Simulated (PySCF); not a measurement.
# C4H13AsSi: a tour of settings

Aim: see how C4H13AsSi (`CC(C)(C)[AsH][SiH3]`) answers to the choice of functional, basis, grid and SCF options.

The runs use PySCF 2.14.0, with density-fitted response routines of our own; the level of theory stands in each step. All values are computed, except where a source is named. Atoms are numbered from 0 throughout.

### 1 Starting geometry

19 atoms, charge 0, multiplicity 1; geometry from: GFN2-xTB.

Bonds of the start (Å): C0–C1 1.52, C1–C2 1.53, C1–C3 1.53, C1–As4 2.03, As4–Si5 2.32, C0–H6 1.09, C0–H7 1.09, C0–H8 1.09, C2–H9 1.09, C2–H10 1.09, C2–H11 1.09, C3–H12 1.09, C3–H13 1.09, C3–H14 1.09, As4–H15 1.51, Si5–H16 1.47, Si5–H17 1.47, Si5–H18 1.47.

### 2 NMR shieldings: PBE0/pcSseg-1

What the job is given:

```
{"job": {"kind": "nmr", "xc": "PBE0", "basis": "pcSseg-1"}, "charge": 0, "multiplicity": 1}
C     -0.361253     1.296044    -0.631655
C     -0.660186    -0.089737    -0.074980
C     -2.005329    -0.573117    -0.615344
C     -0.715445    -0.036521     1.448589
As     0.725321    -1.467467    -0.609352
Si     2.708029    -0.384317    -0.071331
H     -1.168209     1.988091    -0.384674
H      0.563706     1.694039    -0.214866
H     -0.266575     1.262023    -1.718181
H     -1.977185    -0.634373    -1.704692
H     -2.808497     0.107945    -0.330491
H     -2.240940    -1.564292    -0.223362
H     -1.507516     0.633027     1.785926
H     -0.913086    -1.029628     1.858108
H      0.230283     0.322720     1.856766
H      0.788899    -1.014171    -2.048239
H      2.968442     0.905981    -0.725566
H      3.832205    -1.259974    -0.429128
H      2.797532    -0.147023     1.378085
```

Level: GIAO PBE0/pcSseg-1 NMR shielding, non-relativistic, gas phase.

Started as:

```
> OMP_NUM_THREADS=1 python probes_run.py task.json out
```

The driver reads the jobs from task.json and runs them one after another.

Output:

```text
coarse grid: 66600 points
cycle   1  E = -2684.7029223845  dE = -5.955e-01  |g| = 7.597e-01  |ddm| = 3.776e+00
cycle   2  E = -2684.6917122619  dE =  1.121e-02  |g| = 6.341e-01  |ddm| = 7.915e-01
cycle   3  E = -2684.7497062695  dE = -5.799e-02  |g| = 1.483e-01  |ddm| = 5.886e-01
cycle   4  E = -2684.7548536238  dE = -5.147e-03  |g| = 5.169e-02  |ddm| = 1.984e-01
cycle   5  E = -2684.7554984220  dE = -6.448e-04  |g| = 7.730e-03  |ddm| = 4.769e-02
cycle   6  E = -2684.7555130265  dE = -1.460e-05  |g| = 1.259e-03  |ddm| = 1.033e-02
cycle   7  E = -2684.7555134833  dE = -4.568e-07  |g| = 4.213e-04  |ddm| = 2.730e-03
final grid: 139672 points
cycle   8  E = -2684.7555398176  dE = -1.559e-07  |g| = 5.191e-04  |ddm| = 3.491e-03
cycle   9  E = -2684.7555397882  dE =  2.939e-08  |g| = 6.548e-04  |ddm| = 1.512e-03
cycle  10  E = -2684.7555398840  dE = -9.580e-08  |g| = 5.927e-05  |ddm| = 7.991e-04
cycle  11  E = -2684.7555398848  dE = -8.322e-10  |g| = 1.800e-05  |ddm| = 7.219e-05
converged SCF energy = -2684.7555398848

GIAO shielding tensors (ppm)
atom      isotropic    diamagn.    paramagn.     s11        s22        s33       span
  0 C      147.786     248.365    -100.579    126.829    136.587    179.943     53.115
  1 C      149.210     244.185     -94.975    136.296    145.504    165.830     29.534
  2 C      150.945     247.266     -96.321    129.611    139.097    184.127     54.516
  3 C      155.677     248.486     -92.809    141.151    141.277    184.603     43.452
  4 As    1623.419    2877.896   -1254.477   1369.754   1448.104   2052.401    682.647
  5 Si     440.568     879.944    -439.376    409.351    432.977    479.375     70.024
  6 H       30.413      31.616      -1.203     26.330     27.432     37.476     11.145
  7 H       29.911      32.385      -2.473     24.788     30.052     34.895     10.107
  8 H       30.129      32.151      -2.022     25.916     28.495     35.975     10.059
  9 H       30.244      30.916      -0.672     25.803     28.501     36.428     10.625
 10 H       30.538      30.555      -0.016     26.668     27.411     37.536     10.869
 11 H       30.080      30.692      -0.612     25.816     28.199     36.225     10.409
 12 H       30.671      31.377      -0.706     26.900     27.604     37.508     10.608
 13 H       30.312      31.460      -1.148     26.066     28.209     36.662     10.596
 14 H       30.269      32.074      -1.805     24.817     30.123     35.867     11.049
 15 H       28.845      31.411      -2.566     22.272     25.343     38.920     16.648
 16 H       27.559      29.041      -1.482     23.345     25.785     33.546     10.201
 17 H       27.794      28.393      -0.599     23.669     25.082     34.632     10.963
 18 H       27.765      29.038      -1.273     23.815     26.141     33.340      9.525
```

It took 93 s on 1 thread, shared host.

The references, computed at this level on geometries of the same kind, shield at (ppm): ¹H TMS 31.72, ¹³C TMS 186.9, ²⁹Si TMS 349.2, ⁷⁵As AsH3 1989. Their shielding less the atom's gives the shift. The references are single molecules in the gas phase. Shifts against hydride references such as AlH4− lie on their own scale. Atoms listed in one row are averaged.

```csv
atoms,environment,σ (ppm),δ (ppm)
C1,fully substituted sp3 carbon bonded to As,149.2,37.7
"C0, C2, C3",methyl carbon,151.5,35.5
"H16, H17, H18",hydrogen on a silicon bonded to As,27.71,4.01
H15,"hydrogen on an arsenic bonded to C, Si",28.85,2.87
"H6, H7, H8, H9, H10 and 4 more",hydrogen on a methyl carbon,30.29,1.43
As4,"arsenic bonded to C, Si, H",1623,365
Si5,"silicon bonded to As, 3 H",440.6,-91.4
```

The run also stored atomic charges by several schemes (e):

```csv
atoms,Mulliken,IAO,Hirshfeld,ESP fit
"C0, C2, C3",-0.14,-0.41,-0.12,-0.50
C1,-0.72,-0.08,-0.01,0.62
As4,-0.14,0.07,0.08,-0.36
Si5,0.37,0.35,0.22,0.45
```

Mayer bond orders: C0–C1 0.99, C1–C2 0.99, C1–C3 0.99, C1–As4 0.95, As4–Si5 0.94.

### 3 Ultraviolet spectrum: PBE0/def2-SVPD

Same as in step 2 but for these lines:

```diff
@@ -1,2 +1,2 @@
-{"job": {"kind": "nmr", "xc": "PBE0", "basis": "pcSseg-1"}, "charge": 0, "multiplicity": 1}
+{"job": {"kind": "uv", "xc": "PBE0", "basis": "def2-SVPD", "nstates": 6, "ntriplets": 2}, "charge": 0, "multiplicity": 1}
 C     -0.361253     1.296044    -0.631655
```

Method: TDDFT PBE0/def2-SVPD, vertical, gas phase, core orbitals frozen in the response.

Output:

```text
coarse grid: 66600 points
cycle   1  E = -2684.5155555610  dE = -5.433e-01  |g| = 3.947e-01  |ddm| = 8.068e+00
cycle   2  E = -2684.5058707092  dE =  9.685e-03  |g| = 4.331e-01  |ddm| = 2.021e+00
cycle   3  E = -2684.5533638567  dE = -4.749e-02  |g| = 7.431e-02  |ddm| = 1.079e+00
cycle   4  E = -2684.5547334006  dE = -1.370e-03  |g| = 2.564e-02  |ddm| = 1.743e-01
cycle   5  E = -2684.5548959769  dE = -1.626e-04  |g| = 5.637e-03  |ddm| = 6.607e-02
cycle   6  E = -2684.5549020896  dE = -6.113e-06  |g| = 7.005e-04  |ddm| = 1.636e-02
final grid: 139672 points
cycle   7  E = -2684.5549201968  dE = -3.654e-07  |g| = 6.275e-04  |ddm| = 2.854e-02
cycle   8  E = -2684.5549201914  dE =  5.386e-09  |g| = 6.470e-04  |ddm| = 4.036e-03
cycle   9  E = -2684.5549203186  dE = -1.272e-07  |g| = 8.679e-05  |ddm| = 1.833e-03
cycle  10  E = -2684.5549203196  dE = -9.759e-10  |g| = 7.662e-06  |ddm| = 2.513e-04
converged SCF energy = -2684.5549203196

Static polarisability (au): isotropic 111.949, principal 96.887 106.004 132.955

Singlet excitations
state   eV       nm        f      main configurations
  1   5.6762    218.4   0.02929   H->L 0.94
  2   6.1869    200.4   0.09550   H->L+1 0.87
  3   6.2440    198.6   0.10549   H->L+2 0.87
  4   6.7611    183.4   0.00115   H->L+3 0.92
  5   6.9207    179.1   0.00420   H->L+4 0.59, H-1->L 0.27
  6   7.1151    174.3   0.06705   H-1->L 0.52, H->L+4 0.28, H-1->L+1 0.08

Triplet excitations (Tamm-Dancoff, eV): 4.8763 5.1940
```

Wall time 2.1 min (1 thread, shared host).

Frontier orbitals and where they lie:

```csv
orbital,eV,atoms
HOMO−3,-9.49,"C2 18 %, C1 14 %, C0 13 %"
HOMO−2,-9.02,"As4 26 %, H15 19 %, Si5 18 %"
HOMO−1,-8.20,"As4 28 %, C1 19 %, Si5 17 %"
HOMO,-6.92,"As4 59 %, Si5 11 %, C1 10 %"
LUMO,0.00,"As4 34 %, Si5 12 %, H15 11 %"
LUMO+1,0.22,"Si5 31 %, As4 30 %, H16 12 %"
LUMO+2,0.46,"Si5 24 %, As4 19 %, C1 8 %"
```

With each of the 6 states as a Gaussian band of 0.4 eV half-width at 1/e, the curve within the window shown has maxima at 200 nm (ε 8,300), 175 nm (ε 2,900) L/(mol cm). Beyond the last state computed it falls off for lack of states. The curve at chosen wavelengths:

(nm, ε (L/mol/cm)): (167, 1588), (170, 2359), (173, 2854), (176, 2924), (179, 2727), (182, 2644), (185, 3044), (189, 4521), (192, 6043), (195, 7417), (198, 8216), (201, 8238), (204, 7559), (207, 6443), (210, 5193), (213, 4036), (216, 3081), (219, 2340), (222, 1776), (226, 1219), (229, 903), (232, 653), (235, 458), (238, 310), (241, 203), (244, 128)

Ground-state properties from the same run:

```csv
property,computed
dipole moment (D),1.35
polarisability (Å³),16.59
HOMO–LUMO gap (eV),6.92
−ε(HOMO) (eV),6.92
```

### 4 Excited states and response: PBE0/6-31G

Same as in step 3 but for these lines:

```diff
@@ -1,2 +1,2 @@
-{"job": {"kind": "uv", "xc": "PBE0", "basis": "def2-SVPD", "nstates": 6, "ntriplets": 2}, "charge": 0, "multiplicity": 1}
+{"job": {"kind": "uv", "xc": "PBE0", "basis": "6-31G", "nstates": 25, "ntriplets": 5, "tda": false}, "charge": 0, "multiplicity": 1}
 C     -0.361253     1.296044    -0.631655
```

With the program's defaults for keys left out, this is: TDDFT PBE0/6-31G, vertical, gas phase, core orbitals frozen in the response.

Output:

```text
coarse grid: 66600 points
cycle   1  E = -2684.5260557484  dE = -4.304e-01  |g| = 3.983e-01  |ddm| = 3.736e+00
cycle   2  E = -2684.5171581336  dE =  8.898e-03  |g| = 4.370e-01  |ddm| = 1.021e+00
cycle   3  E = -2684.5693946139  dE = -5.224e-02  |g| = 4.523e-02  |ddm| = 5.907e-01
cycle   4  E = -2684.5698853893  dE = -4.908e-04  |g| = 1.986e-02  |ddm| = 8.391e-02
cycle   5  E = -2684.5699869477  dE = -1.016e-04  |g| = 1.484e-03  |ddm| = 2.188e-02
cycle   6  E = -2684.5699875431  dE = -5.955e-07  |g| = 5.159e-04  |ddm| = 3.295e-03
final grid: 139672 points
cycle   7  E = -2684.5700175456  dE = -1.055e-07  |g| = 5.604e-04  |ddm| = 2.577e-03
cycle   8  E = -2684.5700175307  dE =  1.492e-08  |g| = 6.191e-04  |ddm| = 1.374e-03
cycle   9  E = -2684.5700176340  dE = -1.033e-07  |g| = 2.568e-05  |ddm| = 6.668e-04
cycle  10  E = -2684.5700176342  dE = -2.015e-10  |g| = 7.793e-06  |ddm| = 6.151e-05
converged SCF energy = -2684.5700176342

Static polarisability (au): isotropic 94.207, principal 79.641 88.606 114.375

Singlet excitations
state   eV       nm        f      main configurations
  1   6.0945    203.4   0.07728   H->L 0.85, H->L+1 0.11
  2   6.3663    194.8   0.13862   H->L+1 0.83, H->L 0.10
  3   7.0476    175.9   0.02298   H->L+2 0.93
  4   7.5433    164.4   0.05197   H-1->L 0.58, H-1->L+1 0.18, H->L+4 0.10
  5   7.7549    159.9   0.02768   H->L+3 0.73, H-1->L 0.09, H->L+4 0.08
  6   7.8571    157.8   0.22413   H-1->L+1 0.46, H-2->L 0.18, H->L+3 0.13
  7   8.0730    153.6   0.12015   H->L+4 0.77, H-1->L 0.11
  8   8.2947    149.5   0.22304   H-2->L 0.69, H-1->L+1 0.12
  9   8.5282    145.4   0.21272   H-3->L 0.51, H-1->L+2 0.35
 10   8.5657    144.7   0.02202   H-2->L+1 0.47, H-4->L 0.34
 11   8.6494    143.3   0.30212   H-1->L+2 0.34, H-3->L 0.33, H-4->L 0.13
 12   8.6791    142.9   0.02075   H-4->L 0.47, H-2->L+1 0.33
 13   8.9382    138.7   0.03152   H-3->L+1 0.83
 14   9.0076    137.6   0.01736   H-4->L+1 0.79, H->L+5 0.09
 15   9.0428    137.1   0.02439   H->L+5 0.67, H-1->L+3 0.17
 16   9.1160    136.0   0.00269   H-1->L+3 0.58, H->L+5 0.13
 17   9.2337    134.3   0.05282   H-6->L 0.70, H-5->L 0.10
 18   9.2707    133.7   0.02886   H-5->L 0.33, H->L+6 0.23, H-1->L+4 0.21
 19   9.3100    133.2   0.02488   H-5->L+1 0.54, H->L+6 0.29
 20   9.4220    131.6   0.06479   H->L+6 0.29, H-5->L+1 0.28, H-5->L 0.16
 21   9.4827    130.7   0.03363   H-1->L+4 0.54, H-6->L+1 0.26
 22   9.6042    129.1   0.12702   H-6->L+1 0.32, H-5->L 0.16, H-1->L+4 0.14
 23   9.6421    128.6   0.04383   H-2->L+2 0.60, H-7->L 0.09
 24   9.6584    128.4   0.03624   H-7->L 0.74, H-2->L+2 0.12
 25   9.8378    126.0   0.01175   H-3->L+2 0.76, H-4->L+2 0.17

Triplet excitations (Tamm-Dancoff, eV): 5.0769 5.3632 6.3819 6.6951 7.0144
```

Run time: 66 s. Hardware: 1 thread, shared host.

This run: HOMO -6.75 eV, LUMO 0.42 eV; lowest singlet 6.09 eV.

(Part 1 of 2 ends here.)
